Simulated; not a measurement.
# Be3Co: magnetic states, part 3 of 3

This session on Be3Co sets out to relax the cell, then find which magnetic order is lowest.

DFT PBE, scalar-relativistic, plane waves, PAW for the base; runs at other levels say so in their headings and inputs. Steps at another level of theory say so in their titles or inputs.

## Step 5: Magnetic start: antiferromagnetic, doubled cell, propagation vector (0, 0, 1/2)

File input.yaml:

```yaml
crystal:
  lattice:
    - [0.0, 2.5528426579, 2.5528426579]
    - [2.5528426579, 0.0, 2.5528426579]
    - [5.1056853158, 5.1056853158, 0.0]
  atoms:
    - { symbol: Be, position: [0.25, 0.25, 0.125] }
    - { symbol: Be, position: [0.75, 0.75, 0.375] }
    - { symbol: Be, position: [0.5, 0.5, 0.25] }
    - { symbol: Co, position: [1.0, 1.0, 1.0], spin: 2.0 }
    - { symbol: Be, position: [0.25, 0.25, 0.625] }
    - { symbol: Be, position: [0.75, 0.75, 0.875] }
    - { symbol: Be, position: [0.5, 0.5, 0.75] }
    - { symbol: Co, position: [1.0, 1.0, 0.5], spin: -2.0 }
basis:
  ecutwfc: 420
kpoints:
  mp_grid: { grid: [14, 14, 7] }
hamiltonian:
  xc: pbe
scf:
  occupations: { method: gaussian, width: 0.1 }
  lower_state_search: "off"
output:
  forces: true
  stress: true
  eigenvalues: true
  populations: true
  write_density: true
  write_potential: true
  elf: true
  volumetric_format: npy
magnetization:
  spin_polarized: true
```

Run with:

```sh
$ dft run input.yaml --threads 1 --pin off --max-ram 2560MiB --backend cpu --events-out ev --progress --plain --runs-dir out
```

The program printed (excerpt; [...] marks lines left out):

```text
Warning: RAYON_NUM_THREADS=1 ignored (pool sized by the plan → 1); use --threads N
[...]
Pseudopotentials: kind: paw
Pseudopotential: Be, paw, valence charge 2, recommended cutoff 420 eV (normal), Be.paw
Pseudopotential: Co, paw, valence charge 17, recommended cutoff 420 eV (normal), Co.paw
Functional definition: PBE
[...]
Crystal: 8 atoms, lattice volume = 66.548 Å³
Basis set: ecut = 420 eV, 1297 PW (Γ), exchange–correlation on 50×50×100 points (8 copies of the dense FFT grid, shifted against one another)
[...]
WARN: the starting moments were not kept: the SCF closed with an absolute magnetisation of 1.8e-5 μB, where they sum to 4 μB in size (2 sites). That is at most 0.1 of that sum. Measured as dr2_m measures the in/out step, that magnetisation stands 2.6e-10 eV from none, at or under the [...]
--- Stress (GPa, compression-positive) ---
       -0.029061      -0.000001       0.000001
       -0.000001      -0.029061       0.000001
        0.000001       0.000001      -0.029061
  P = ⅓ Tr σ = -0.0291 GPa (-0.291 kbar)
--- Band table (eV; the first three rows and the last of 288) ---
[...]
--- Löwdin populations: 8 sites ---
  site symbol       q [e]    m [muB]
     0     Be      1.1312    -0.0000
     1     Be      1.1312     0.0000
     2     Be      1.1047     0.0000
     3     Co     17.6216    -0.0000
     4     Be      1.1312     0.0000
     5     Be      1.1312    -0.0000
     6     Be      1.1047     0.0000
     7     Co     17.6216     0.0000
  spilling = 0.087452 (of n_electrons = 46.000000)
```

It took 1.9 min on 1 thread of Intel Xeon at 2.50GHz (Skylake/Cascade Lake), shared host; peak memory 0.64 GiB.

Site by site:

| atom | Löwdin electrons |
| --- | --- |
| Be1 | 1.13 |
| Be2 | 1.13 |
| Be3 | 1.10 |
| Co4 | 17.62 |
| Be5 | 1.13 |
| Be6 | 1.13 |
| Be7 | 1.10 |
| Co8 | 17.62 |

The Löwdin counts miss 4.02 of the 46 electrons, which the atomic orbitals do not span, so they are no charges.

Density in a lattice plane of the grid's cell (edges 3.61 and 7.22 Å, at 0.000 of the third edge), which holds Co.

Ten even steps from '0' (0.24 e/Å³) to '9' (57.06 e/Å³):
```
331000000000
000000000000
000000000000
000000000000
000000000000
000000000000
000000000000
000000000000
300000000013
940000000004
331000000000
000000000000
000000000000
000000000000
000000000000
000000000000
000000000000
000000000000
300000000013
940000000004
```
Columns run along the first of these edges and rows up along the second, over one cell in 12 and 20 even steps from the bottom left corner. Atoms in the plane (fractional): Co at (0.00, 0.00), Co at (0.00, 0.50).

ELF in the same plane.

Values, 12 rows by 6 columns:
```
0.42 0.41 0.24 0.51 0.51 0.23
0.32 0.23 0.32 0.50 0.39 0.51
0.54 0.51 0.51 0.54 0.51 0.51
0.32 0.50 0.40 0.50 0.33 0.24
0.43 0.24 0.50 0.51 0.24 0.40
0.98 0.42 0.32 0.54 0.32 0.42
0.43 0.40 0.24 0.51 0.50 0.24
0.32 0.24 0.33 0.50 0.40 0.50
0.54 0.51 0.51 0.54 0.51 0.51
0.32 0.51 0.39 0.50 0.32 0.23
0.42 0.23 0.51 0.51 0.24 0.41
0.98 0.42 0.32 0.54 0.32 0.42
```
Columns run along the first of these edges and rows up along the second, over one cell in 6 and 12 even steps from the bottom left corner. Atoms in the plane (fractional): Co at (0.00, 0.00), Co at (0.00, 0.50).

Both are smooth fields of the valence electrons: close to the nuclei they are not physical.

Maxima of ELF outside the ion cores: 0.56 on the Be–Be line, 1.1 Å from Be; 0.56 between the atoms, 1.2 Å from Be.

This run gives -1351.3126 eV/atom at zero smearing, pressure -0.03 GPa and no gap on the mesh. The moments have vanished. The log warns that the starting moments were lost.

## Step 6: Which state is lowest

All runs keep the base geometry. A propagation vector, in units of the reciprocal vectors, doubles the cell. Energies are extrapolated to zero smearing. The moments by site are integrated in spheres around the atoms, sized by the neighbour distance.

| start | ends | energy above the lowest (meV/atom) | site moments (μB) | gap on the mesh (eV) | pressure (GPa) | CPU time |
| --- | --- | --- | --- | --- | --- | --- |
| no spin | non-magnetic (imposed) | 0.00 | none | metal | 0.0 | 36 s |
| large parallel starting moments | non-magnetic | 0.00 | none over 0.05 | metal | 0.0 | 35 s |
| antiferromagnetic, doubled cell, propagation vector (0, 0, 1/2) | non-magnetic | 0.00 | none over 0.05 | metal | 0.0 | 94 s |

## Step 7: Magnetic start with r2SCAN: no spin polarisation

File input.yaml:

```yaml
crystal:
  lattice:
    - [0.0, 2.5528426579, 2.5528426579]
    - [2.5528426579, 0.0, 2.5528426579]
    - [2.5528426579, 2.5528426579, 0.0]
  atoms:
    - { symbol: Be, position: [0.25, 0.25, 0.25] }
    - { symbol: Be, position: [0.75, 0.75, 0.75] }
    - { symbol: Be, position: [0.5, 0.5, 0.5] }
    - { symbol: Co, position: [0.0, 0.0, 0.0] }
basis:
  ecutwfc: 500
kpoints:
  mp_grid: { grid: [14, 14, 14] }
hamiltonian:
  xc: r2scan
scf:
  occupations: { method: gaussian, width: 0.1 }
  lower_state_search: "off"
output:
  forces: true
  stress: true
  eigenvalues: true
```

Run with:

```sh
$ dft run input.yaml --threads 1 --pin off --max-ram 2560MiB --backend cpu --events-out ev --progress --plain --runs-dir out
```

The program printed (excerpt; [...] marks lines left out):

```text
Warning: RAYON_NUM_THREADS=1 ignored (pool sized by the plan → 1); use --threads N
[...]
Pseudopotentials: kind: paw
Pseudopotential: Be, paw, valence charge 2, recommended cutoff 500 eV (meta_gga), Be.paw
Pseudopotential: Co, paw, valence charge 17, recommended cutoff 500 eV (meta_gga), Co.paw
Functional definition: r2SCAN
[...]
Crystal: 4 atoms, lattice volume = 33.274 Å³
[...]
  atom   4  Co    -0.00000000     0.00000000    -0.00000000
[...]
--- Stress (GPa, compression-positive) ---
       -2.493693       0.000000      -0.000000
        0.000000      -2.493693       0.000000
       -0.000000       0.000000      -2.493693
  P = ⅓ Tr σ = -2.4937 GPa (-24.937 kbar)
--- Band table (eV; the first three rows and the last of 104) ---
  k-point 0: bands = ["-86.5307", "-48.3976", "-48.3976", "-48.3976", "0.3021", "8.3539", "8.3539", "8.3539", "10.0648", "10.0648", "14.6628", "14.6628", "14.6628", "17.0609", "17.0609", "17.0609"]
[...]
```

Wall time 25 s (1 thread of Intel Xeon at 2.50GHz (Skylake/Cascade Lake), shared host); peak memory 0.45 GiB.

Result: -1353.0290 eV/atom at zero smearing, pressure -2.49 GPa and no gap on the mesh.

## Step 8: Start: large parallel starting moments, with r2SCAN

Edit input.yaml of step 7 so:

```diff
@@ -9,3 +9,3 @@
     - { symbol: Be, position: [0.5, 0.5, 0.5] }
-    - { symbol: Co, position: [0.0, 0.0, 0.0] }
+    - { symbol: Co, position: [0.0, 0.0, 0.0], spin: 3.5 }
 basis:
@@ -23 +23,4 @@
   eigenvalues: true
+  populations: true
+magnetization:
+  spin_polarized: true
```

Run with:

```sh
$ dft run input.yaml --threads 1 --pin off --max-ram 2560MiB --backend cpu --events-out ev --progress --plain --runs-dir out
```

The program printed:

```text
Warning: RAYON_NUM_THREADS=1 ignored (pool sized by the plan → 1); use --threads N
Engine: dft, x86_64-unknown-linux-gnu
Pseudopotentials: kind: paw
Pseudopotential: Be, paw, valence charge 2, recommended cutoff 500 eV (meta_gga), Be.paw
Pseudopotential: Co, paw, valence charge 17, recommended cutoff 500 eV (meta_gga), Co.paw
Functional definition: r2SCAN
  parameter k0 = 0.174
  parameter k1 = 0.065
  parameter a1 = 4.9479
  exchange = r2scan_x(k0 = k0, k1 = k1, a1 = a1)
  correlation = r2scan_c
Crystal: 4 atoms, lattice volume = 33.274 Å³
Basis set: ecut = 500 eV, 869 PW (Γ), exchange–correlation on 108×108×108 points (64 copies of the dense FFT grid, shifted against one another)
Bands: 18, of which v1, the nominal top of the filled ones, is band 12 counted from 1 (11 counted from 0)
Symmetry: 48 space group operations
Space group: Fm-3m (ITA 225), of the structure as read, at distance tolerance 3.2e-5 Å
Magnetic group: BNS 225.116 (UNI 1618), of the structure as read, at distance tolerance 3.2e-5 Å
k-points: 104 of 2744
Non-local potential: Be, projectors of the file, l = 0: 2, l = 1: 2, l = 2: 1
Non-local potential: Co, projectors of the file, l = 0: 3, l = 1: 2, l = 2: 3, l = 3: 1
PAW form: soft (Blöchl's): semilocal exchange-correlation on the pseudo side does not see the compensation charge
PAW frozen core: Be, regenerated for the run's functional (the file was generated under x = pbe(κ = 0.804, μ = 0.2195149727645171), c = pbe(β = 0.06672455060314922))
PAW frozen core: Co, regenerated for the run's functional (the file was generated under x = pbe(κ = 0.804, μ = 0.2195149727645171), c = pbe(β = 0.06672455060314922))
PAW one-centre angular grid: Be, 302 points (default); XC on 255 of its mesh's 2635 points in the sphere
PAW one-centre angular grid: Co, 590 points (default); XC on 160 Gauss nodes
Initial density: superposition of atomic densities (chi_scale 0.1, normalization cell)
Starting moments: Σ|m| = 3.5 μB on 1 of 4 sites
Initial wavefunctions: pseudopotential atomic-orbital guess
Functional: x = r2scan, c = r2scan; τ floored in thin density (d = 2e-4 eV/Å³)
iter 1 solved again at ethr=8.40e-4 eV; its pass at ethr=3.10e-3 eV (dr2=1.93e-1 eV) is discarded
SCF iter   1: F=-5411.414922 eV  HF=-5410.572175 eV  |F-HF|=8.43e-1  |Δ(HF+E_count)|=         —  Δρ=1.19e-1 (↑1.19e-1 ↓9.29e-2)  dr2=1.93e-1  dr2_τ=2.88e-1  dr2_m=3.38e0  M=1.770 μB ∫|m|=1.984 μB  β_m=0.30  ethr=8.40e-4  ⟨swp⟩=1.0  Hψ=24129  notcnv=0
preconditioner: auto → Kerker (q_TF=auto, 2.565 Å⁻¹)  [metal: Δε(μ)=0.010 eV  Ē_g=10.259 eV  σ=0.100 eV  W_gap=0.05  n_scr=14 (ndim 8)  ℏωp=24.9 eV  f_vac=0.000  D(μ)=2.44/eV (n_scr^D=26)]
spin=Collinear: Kerker preconditioning applied to the charge; magnetization (m = ρ↑ − ρ↓) channel mixes plain (no charge-response kernel on spin).
SCF iter   2: F=-5411.663663 eV  HF=-5411.124203 eV  |F-HF|=5.39e-1  |Δ(HF+E_count)|=   5.52e-1  Δρ=1.06e-1 (↑8.51e-2 ↓1.06e-1)  dr2=1.55e-1  dr2_τ=1.05e-1  dr2_m=2.78e0  M=1.507 μB ∫|m|=1.727 μB  β_m=0.30  ethr=8.40e-4  ⟨swp⟩=2.9  Hψ=7836  notcnv=0  κ⁻¹=1.0e0(r=1)
SCF iter   3: F=-5411.794069 eV  HF=-5411.459704 eV  |F-HF|=3.34e-1  |Δ(HF+E_count)|=   3.36e-1  Δρ=8.80e-2 (↑7.10e-2 ↓8.80e-2)  dr2=1.27e-1  dr2_τ=7.57e-2  dr2_m=1.91e0  M=1.365 μB ∫|m|=1.603 μB  β_m=0.30  ethr=6.75e-4  ⟨swp⟩=2.0  Hψ=6773  notcnv=0  defer=42  κ⁻¹=1.8e-3(r=2)
SCF iter   4: F=-5411.824058 eV  HF=-5411.675402 eV  |F-HF|=1.49e-1  |Δ(HF+E_count)|=   2.16e-1  Δρ=7.83e-2 (↑5.71e-2 ↓7.83e-2)  dr2=1.87e-1  dr2_τ=5.45e-2  dr2_m=1.38e0  M=1.234 μB ∫|m|=1.469 μB  β_m=0.30  ethr=5.51e-4  ⟨swp⟩=2.0  Hψ=5884  notcnv=0  defer=115  κ⁻¹=1.5e-4(r=3)
SCF iter   5: F=-5411.772221 eV  HF=-5411.869205 eV  |F-HF|=9.70e-2  |Δ(HF+E_count)|=   1.94e-1  Δρ=7.36e-2 (↑4.08e-2 ↓7.36e-2)  dr2=3.73e-1  dr2_τ=3.99e-2  dr2_m=9.92e-1  M=1.137 μB ∫|m|=1.349 μB  β_m=0.30  ethr=5.51e-4  ⟨swp⟩=2.1  Hψ=6768  notcnv=0  defer=130  κ⁻¹=6.5e-5(r=4)
SCF iter   6: F=-5411.223498 eV  HF=-5412.037353 eV  |F-HF|=8.14e-1  |Δ(HF+E_count)|=   1.68e-1  Δρ=8.26e-2 (↑2.12e-2 ↓8.26e-2)  dr2=1.19e0  dr2_τ=3.56e-2  dr2_m=7.98e-1  M=1.021 μB ∫|m|=1.194 μB  β_m=0.30  ethr=5.51e-4  ⟨swp⟩=2.2  Hψ=6338  notcnv=0  defer=217  κ⁻¹=1.7e-6(r=5)
SCF iter   7: F=-5411.589941 eV  HF=-5412.040171 eV  |F-HF|=4.50e-1  |Δ(HF+E_count)|=   2.82e-3  Δρ=6.36e-2 (↑1.65e-2 ↓6.36e-2)  dr2=6.78e-1  dr2_τ=2.87e-2  dr2_m=4.77e-1  M=0.990 μB ∫|m|=1.149 μB  β_m=0.30  ethr=5.51e-4  ⟨swp⟩=1.5  Hψ=5310  notcnv=0  defer=229  κ⁻¹=1.4e-6(r=6)
SCF iter   8: F=-5411.077247 eV  HF=-5412.153785 eV  |F-HF|=1.08e0  |Δ(HF+E_count)|=   1.14e-1  Δρ=7.28e-2 (↑7.98e-3 ↓7.28e-2)  dr2=1.44e0  dr2_τ=2.54e-2  dr2_m=4.40e-1  M=0.865 μB ∫|m|=1.016 μB  β_m=0.30  ethr=5.51e-4  ⟨swp⟩=1.6  Hψ=5966  notcnv=0  defer=272  κ⁻¹=5.6e-7(r=7)
SCF iter   9: F=-5411.889615 eV  HF=-5412.054790 eV  |F-HF|=1.65e-1  |Δ(HF+E_count)|=   9.90e-2  Δρ=3.98e-2 (↑1.15e-2 ↓3.98e-2)  dr2=2.43e-1  dr2_τ=1.67e-2  dr2_m=1.95e-1  M=0.899 μB ∫|m|=1.039 μB  β_m=0.30  ethr=5.51e-4  ⟨swp⟩=2.1  Hψ=6806  notcnv=0  defer=267  κ⁻¹=3.4e-7(r=8)
[... 7 lines left out ...]
spin-set hold released at iteration 15 (site moments' squared step at or under half its running peak, from the soft ceiling on): the magnetisation degrees of freedom join the quasi-Newton model from the next iteration; the mixer history was flushed
[... 72 lines left out ...]
SCF iter  66: F=-5412.119847 eV  HF=-5412.119847 eV  |F-HF|=2.01e-9  |Δ(HF+E_count)|=  6.37e-11  Δρ=2.03e-6 (↑1.78e-6 ↓2.03e-6)  dr2=2.05e-10  dr2_τ=2.06e-11  dr2_m=9.41e-10  M=0.001 μB ∫|m|=0.001 μB  β_m=1.20  ethr=1.00e-12  ⟨swp⟩=1.6  Hψ=15595  notcnv=0  κ⁻¹=4.7e-5(r=8)
iter 67 did not close the SCF: its close was put off for a magnetic moment that had not settled (scf_convergence_deferred on its scf_iter line)
SCF iter  67: F=-5412.119847 eV  HF=-5412.119847 eV  |F-HF|=3.87e-9  |Δ(HF+E_count)|=   2.08e-7  Δρ=1.17e-6 (↑1.17e-6 ↓8.09e-7)  dr2=2.57e-10  dr2_τ=1.03e-11  dr2_m=8.43e-11  M=0.008 μB ∫|m|=0.010 μB  β_m=1.20  ethr=1.00e-12  ⟨swp⟩=2.5  Hψ=19665  notcnv=0  κ⁻¹=4.8e-5(r=8)
iter 68 did not close the SCF: its close was put off for a magnetic moment that had not settled (scf_convergence_deferred on its scf_iter line)
SCF iter  68: F=-5412.119847 eV  HF=-5412.119847 eV  |F-HF|=5.09e-9  |Δ(HF+E_count)|=   8.13e-8  Δρ=1.28e-6 (↑1.28e-6 ↓9.65e-7)  dr2=3.97e-10  dr2_τ=1.52e-11  dr2_m=5.77e-11  M=0.009 μB ∫|m|=0.011 μB  β_m=1.20  ethr=1.00e-12  ⟨swp⟩=1.5  Hψ=15042  notcnv=0  κ⁻¹=4.8e-5(r=8)
iter 69 did not close the SCF: its close was put off for a magnetic moment that had not settled (scf_convergence_deferred on its scf_iter line)
SCF iter  69: F=-5412.119847 eV  HF=-5412.119847 eV  |F-HF|=3.91e-9  |Δ(HF+E_count)|=   1.69e-7  Δρ=1.82e-6 (↑1.82e-6 ↓1.65e-6)  dr2=9.96e-10  dr2_τ=3.38e-11  dr2_m=2.56e-10  M=0.006 μB ∫|m|=0.007 μB  β_m=1.20  ethr=1.00e-12  ⟨swp⟩=1.8  Hψ=16330  notcnv=0  κ⁻¹=4.2e-5(r=8)
iter 70 did not close the SCF: its close was put off for a magnetic moment that had not settled (scf_convergence_deferred on its scf_iter line)
SCF iter  70: F=-5412.119847 eV  HF=-5412.119847 eV  |F-HF|=3.30e-10  |Δ(HF+E_count)|=   1.21e-7  Δρ=8.01e-7 (↑7.59e-7 ↓8.01e-7)  dr2=8.89e-11  dr2_τ=5.87e-12  dr2_m=1.21e-10  M=-0.001 μB ∫|m|=0.002 μB  β_m=1.20  ethr=1.00e-12  ⟨swp⟩=2.5  Hψ=19779  notcnv=0  κ⁻¹=2.1e-5(r=8)
SCF iter  71: F=-5412.119847 eV  HF=-5412.119847 eV  |F-HF|=8.49e-10  |Δ(HF+E_count)|=   5.89e-8  Δρ=7.88e-7 (↑7.85e-7 ↓7.88e-7)  dr2=2.60e-10  dr2_τ=6.54e-12  dr2_m=2.36e-12  M=-0.005 μB ∫|m|=0.005 μB  ethr=1.00e-12  ⟨swp⟩=1.9  Hψ=16558  notcnv=0
SCF 1 converged in 71 iterations: F = -5412.119847 eV  dr2 = 2.60e-10
this state was not tested for a lower state beside it, because the mixer in use, unlike msr1, does not test its closes by its own steps (another_mixer; see scf.mixing.algorithm and scf.lower_state_search)
SCF converged after 71 iterations
Magnetization: -0.0045 μB (11.4977 up, 11.5023 down)
Absolute magnetization: 0.0055 μB (∫|ρ↑−ρ↓|, with the PAW one-centre terms)
Spin contamination: 0.0000 ħ² per cell (⟨S²⟩ above its minimum at these occupations)
Per-site moments (μB) at R_I (Å): [(5.621514628358115e-6, 0.9119659698624696), (5.621514628124987e-6, 0.9119659698624694), (0.00021487195296894805, 0.9119659698624696), (-0.004650974657846304, 0.9119659698624694)]
Free energy (F): -5412.119847 eV
Harris-Foulkes:  -5412.119847 eV  (|F-HF|=8.49e-10)
Internal energy: -5412.112545 eV  (E = F + TS)
E sigma→0 (E₀):  -5412.116196 eV
Entropy (-TS):   -0.007302 eV (-1.825 meV/atom)
Fermi energy:    11.549855 eV
--- Per-component energies (eV) ---
  E_band       = -341.946844
  E_kinetic    = 522.170556
  E_local      = -3954.484310  (includes V_loc(G=0)·N_el)
  E_nonlocal   = 471.541381
  E_hartree    = 1709.340931
  E_xc         = -215.652171
  E_vxc        = -299.436468  (∫ρ·V_xc dr)
  E_paw        = -1709.939358  (= ΣΔE_a)
  E_vpaw       = -518.475519  (= ΣTr[D̂ρ^β])
  E_aug_tail   = 0.000032  (compensation charges beyond the density's cutoff)
  E_vtau       = 18.054885  (kinetic-family band-sum trace: ∫τ·v_τ [+ j·A + Jᵃ·Aᵃ] dr)
  E_ewald      = -2234.758319
  E_core_change = -0.331287  (= ΣΔE_core)
  E_smearing   = -0.007302  (= −TS)
  E_closure    = 0.000000  (closes the sum)
  Σ components = -5412.119847   (vs F -5412.119847, Δ=0.00e0)
--- Forces (eV/Å), atoms counted from 1 ---
  atom   1  Be     0.00000000    -0.00000000    -0.00000000
  atom   2  Be    -0.00000000    -0.00000000     0.00000000
  atom   3  Be     0.00000000    -0.00000000     0.00000000
  atom   4  Co    -0.00000000     0.00000000     0.00000000
  max |Σ_I F_I| component: 6.94e-18 eV/Å
--- Stress (GPa, compression-positive) ---
       -2.494408       0.000000      -0.000000
        0.000000      -2.494408       0.000000
       -0.000000       0.000000      -2.494408
  P = ⅓ Tr σ = -2.4944 GPa (-24.944 kbar)
--- Band table (eV; the first three rows and the last of 208) ---
  k-point 0 ↑: bands = ["-86.5270", "-48.3939", "-48.3939", "-48.3939", "0.3020", "8.3549", "8.3549", "8.3549", "10.0699", "10.0699", "14.6625", "14.6625", "14.6625", "17.0616", "17.0616", "17.0616", "19.6081", "19.6081"]
  k-point 1 ↑: bands = ["-86.5270", "-48.3942", "-48.3940", "-48.3940", "0.3801", "8.2665", "8.3751", "8.3751", "10.0144", "10.0144", "14.1443", "14.6565", "14.6565", "17.1198", "17.1198", "17.1918", "19.4606", "19.4606"]
  k-point 2 ↑: bands = ["-86.5270", "-48.3948", "-48.3941", "-48.3941", "0.6133", "7.9920", "8.4211", "8.4211", "9.8900", "9.8900", "13.0937", "14.6336", "14.6336", "17.0678", "17.0678", "17.4165", "19.4126", "19.4126"]
  k-point 103 ↓: bands = ["-86.5340", "-48.4046", "-48.4041", "-48.4032", "5.3586", "6.0691", "6.4016", "6.4772", "9.8499", "10.0647", "10.1836", "10.5147", "11.5700", "18.3727", "18.7113", "19.5947", "20.7560", "23.6179"]
--- Löwdin populations: 4 sites ---
  site symbol       q [e]    m [muB]
     0     Be      1.1373     0.0000
     1     Be      1.1373     0.0000
     2     Be      1.1075    -0.0002
     3     Co     17.6249    -0.0045
  spilling = 0.086652 (of n_electrons = 23.000000)
```

It took 5.4 min on 1 thread of Intel Xeon at 2.50GHz (Skylake/Cascade Lake), shared host; peak memory 0.51 GiB.

Result: -1353.0290 eV/atom at zero smearing, pressure -2.49 GPa and no gap on the mesh. The moments have vanished. The log warns that the starting moments were lost; that the state wasn't tested for a lower one.

## Step 9: Which state is lowest with r2SCAN

All runs keep the base geometry. Energies are extrapolated to zero smearing. Site moments are spin moments in atom-centred spheres that scale with the neighbour distance.

| start | ends | energy above the lowest (meV/atom) | site moments (μB) | gap on the mesh (eV) | pressure (GPa) | CPU time |
| --- | --- | --- | --- | --- | --- | --- |
| no spin | non-magnetic (imposed) | 0.00 | none | metal | -2.5 | 17 s |
| large parallel starting moments | non-magnetic | 0.00 | none over 0.05 | metal | -2.5 | 4.3 min |

## Step 10: Outcome

The summary covers parts 1 to 3. Changes of volume or cell count from the first structure of part 1.

| quantity | value |
| --- | --- |
| relaxed cell (conventional) | a = 5.106 Å, b = 5.106 Å, c = 5.106 Å, α = 90.00°, β = 90.00°, γ = 90.00° |
| space group (0.01 Å) | Fm-3m (No. 225) |
| volume | 8.32 Å³/atom |
| formation energy (elements from runs with the same settings, not shown) | -0.20 eV/atom |
| magnetic state | non-magnetic from all starts in the table |
| magnetic state with r2SCAN | non-magnetic from all starts in the table |

In words: The cell shrank by 5.1 % in volume on relaxing. No start in the table keeps a moment. No start in the table with r2SCAN keeps a moment. A spin-polarised run here lost its starting moments, which speaks against magnetism, though one start doesn't rule it out.
